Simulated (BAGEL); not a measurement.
# BN2H5S (SMILES NB(N)S): HF/3-21G (density fitting with qzvpp-jkfit)

What is the vertical singlet–triplet gap of BN2H5S at HF/3-21G (density fitting with qzvpp-jkfit)? 

Program for the calculation: BAGEL 1.2.2.

1 further run of the same task is left out (set aside as unsound or not needed).

### 1 The molecule

BN2H5S: 9 atoms, total charge 0, spin state singlet. As SMILES, `NB(N)S`. Geometry: relaxed at PBE0-D4/def2-TZVP.

Bond lengths: N1–B2 1.411 Å, B2–N3 1.411 Å, B2–S4 1.844 Å, N1–H5 1.004 Å, N1–H6 1.002 Å, N3–H7 1.003 Å, N3–H8 1.004 Å, S4–H9 1.340 Å. Angles: N1–B2–N3 122.3°, N1–B2–S4 121.3°, N3–B2–S4 116.4°, B2–N1–H5 122.9°, B2–N1–H6 123.2°, B2–N3–H7 122.8°, B2–N3–H8 123.3°, B2–S4–H9 97.0°, H5–N1–H6 113.7°, H7–N3–H8 113.9°.

### 2 A single-point energy at HF/3-21G (density fitting with qzvpp-jkfit)

The input, hf.json:

```json
{ "bagel": [

{
  "title": "molecule",
  "basis": "3-21g",
  "df_basis": "qzvpp-jkfit",
  "angstrom": true,
  "geometry": [
    { "atom": "N", "xyz": [       0.043100,       1.056300,      -0.636400 ] },
    { "atom": "B", "xyz": [      -0.027600,      -0.118300,       0.142200 ] },
    { "atom": "N", "xyz": [       0.800700,      -1.234400,      -0.099000 ] },
    { "atom": "S", "xyz": [      -1.208800,      -0.262900,       1.551400 ] },
    { "atom": "H", "xyz": [       0.653400,       1.149100,      -1.428800 ] },
    { "atom": "H", "xyz": [      -0.454000,       1.896300,      -0.409300 ] },
    { "atom": "H", "xyz": [       0.697300,      -2.103500,       0.390600 ] },
    { "atom": "H", "xyz": [       1.543400,      -1.234200,      -0.774400 ] },
    { "atom": "H", "xyz": [      -1.958900,       0.805200,       1.246300 ] }
  ]
},

{ "title": "hf" },

{ "title": "print", "file": "orbitals.molden", "orbitals": true }

]}
```

On the command line:

```sh
$ BAGEL_NUM_THREADS=1 BAGEL hf.json > hf.out
```

What it wrote:

```text
* using 1 threads per process

  ===============================================================
  ===============================================================

  *** Geometry ***

  { "atom" : "N", "xyz" : [      0.081447,      1.996118,     -1.202622 ] },
  { "atom" : "B", "xyz" : [     -0.052156,     -0.223555,      0.268719 ] },
  { "atom" : "N", "xyz" : [      1.513104,     -2.332678,     -0.187083 ] },
  { "atom" : "S", "xyz" : [     -2.284301,     -0.496809,      2.931721 ] },
  { "atom" : "H", "xyz" : [      1.234747,      2.171484,     -2.700041 ] },
  { "atom" : "H", "xyz" : [     -0.857936,      3.583488,     -0.773465 ] },
  { "atom" : "H", "xyz" : [      1.317706,     -3.975039,      0.738127 ] },
  { "atom" : "H", "xyz" : [      2.916603,     -2.332300,     -1.463404 ] },
  { "atom" : "H", "xyz" : [     -3.701785,      1.521607,      2.355166 ] },

  Number of auxiliary basis functions:      447

  Since a DF basis is specified, we compute 2- and 3-index integrals:
    o Being stored without compression. Storage requirement is 0.009 GB

  Number of basis functions:       50
  Number of electrons      :       40

    * METHOD: MOLECULE                             0.15

  *** RHF ***

  === Nuclear Repulsion ===
   148.3546575523

      * DIIS with orbital gradients will be used.

  === RHF iteration (3-21g) ===
      0       -531.27476842          0.02829759           0.03
      1       -531.39609111          0.01235385           0.03
      2       -531.42098022          0.00150468           0.03
      3       -531.42168137          0.00019011           0.03
      4       -531.42170108          0.00005039           0.03
      5       -531.42170310          0.00001265           0.03
      6       -531.42170322          0.00000389           0.03
      7       -531.42170322          0.00000138           0.03
      8       -531.42170322          0.00000029           0.03
      9       -531.42170322          0.00000009           0.03
     10       -531.42170322          0.00000003           0.03
     11       -531.42170322          0.00000001           0.03
     12       -531.42170322          0.00000000           0.03
    * SCF iteration converged.

    * Permanent dipole moment:
           (   -0.668818,    -0.459112,     1.096897) a.u.

    * METHOD: HF                                   0.52

    * METHOD: PRINT                                0.01

  ===============================================================
```

It took 0.85 s on 1 thread of Arm Neoverse V1, shared host; peak memory 0.083 GiB.

### 3 The triplet, same level

The input, job.json:

```json
{ "bagel": [

{
  "title": "molecule",
  "basis": "3-21g",
  "df_basis": "qzvpp-jkfit",
  "angstrom": "true",
  "geometry": [
    { "atom": "N", "xyz": [       0.043100,       1.056300,      -0.636400 ] },
    { "atom": "B", "xyz": [      -0.027600,      -0.118300,       0.142200 ] },
    { "atom": "N", "xyz": [       0.800700,      -1.234400,      -0.099000 ] },
    { "atom": "S", "xyz": [      -1.208800,      -0.262900,       1.551400 ] },
    { "atom": "H", "xyz": [       0.653400,       1.149100,      -1.428800 ] },
    { "atom": "H", "xyz": [      -0.454000,       1.896300,      -0.409300 ] },
    { "atom": "H", "xyz": [       0.697300,      -2.103500,       0.390600 ] },
    { "atom": "H", "xyz": [       1.543400,      -1.234200,      -0.774400 ] },
    { "atom": "H", "xyz": [      -1.958900,       0.805200,       1.246300 ] }
  ]
},

{ "title": "uhf", "nopen": 2 },

{ "title": "print", "file": "orbitals.molden", "orbitals": "true" }

]}
```

On the command line:

```sh
$ BAGEL_NUM_THREADS=1 BAGEL job.json > job.out
```

What it wrote:

```text
* using 1 threads per process

  ===============================================================
  ===============================================================

  *** Geometry ***

  { "atom" : "N", "xyz" : [      0.081447,      1.996118,     -1.202622 ] },
  { "atom" : "B", "xyz" : [     -0.052156,     -0.223555,      0.268719 ] },
  { "atom" : "N", "xyz" : [      1.513104,     -2.332678,     -0.187083 ] },
  { "atom" : "S", "xyz" : [     -2.284301,     -0.496809,      2.931721 ] },
  { "atom" : "H", "xyz" : [      1.234747,      2.171484,     -2.700041 ] },
  { "atom" : "H", "xyz" : [     -0.857936,      3.583488,     -0.773465 ] },
  { "atom" : "H", "xyz" : [      1.317706,     -3.975039,      0.738127 ] },
  { "atom" : "H", "xyz" : [      2.916603,     -2.332300,     -1.463404 ] },
  { "atom" : "H", "xyz" : [     -3.701785,      1.521607,      2.355166 ] },

  Number of auxiliary basis functions:      447

  Since a DF basis is specified, we compute 2- and 3-index integrals:
    o Being stored without compression. Storage requirement is 0.009 GB

  Number of basis functions:       50
  Number of electrons      :       40

    * METHOD: MOLECULE                             0.15

  *** Open-shell HF ***

  === Nuclear Repulsion ===
   148.3546575523

      * DIIS with orbital gradients will be used.

  === UHF iteration (3-21g) ===
      0       -530.94746387          0.05688399           0.07
      1       -531.10752268          0.03520769           0.07
      2       -531.16709700          0.02015891           0.07
      3       -531.18887723          0.00236524           0.07
      4       -531.19336088          0.00083588           0.07
      5       -531.19387040          0.00035989           0.07
      6       -531.19400103          0.00011532           0.07
      7       -531.19401818          0.00003915           0.07
      8       -531.19402402          0.00002302           0.07
      9       -531.19402607          0.00001388           0.07
     10       -531.19402699          0.00000644           0.07
     11       -531.19402710          0.00000337           0.07
     12       -531.19402712          0.00000190           0.07
     13       -531.19402712          0.00000119           0.07
     14       -531.19402713          0.00000082           0.07
     15       -531.19402713          0.00000051           0.07
     16       -531.19402713          0.00000030           0.07
     17       -531.19402713          0.00000019           0.07
     18       -531.19402713          0.00000010           0.07
     19       -531.19402713          0.00000004           0.07
     20       -531.19402713          0.00000002           0.07
     21       -531.19402713          0.00000001           0.07
     22       -531.19402713          0.00000001           0.07
    * SCF iteration converged.

    * S^2 (UHF) is 2.0071

    * Permanent dipole moment:
           (   -1.258324,     0.183044,     1.051375) a.u.

    * METHOD: UHF                                  1.67

    * METHOD: PRINT                                0.01

  ===============================================================
```

Wall time 2 s (1 thread of Arm Neoverse V1, shared host); peak memory 0.083 GiB.

### 4 Outcome

At HF/3-21G (density fitting with qzvpp-jkfit):

| quantity | value |
| --- | --- |
| singlet: total energy | -531.42170 Eh |
| singlet: dipole moment | 3.47 D |
| singlet: HOMO energy | -9.69 eV |
| singlet: LUMO energy | 5.46 eV |
| singlet: HOMO–LUMO gap | 15.15 eV |
| triplet: total energy | -531.19403 Eh |
| triplet: dipole moment | 4.19 D |
| triplet: ⟨S²⟩ | 2.007 |
| vertical energy of the triplet above the singlet | 6.195 eV |

At this shape the triplet lies 6.20 eV (143 kcal/mol) above the singlet.
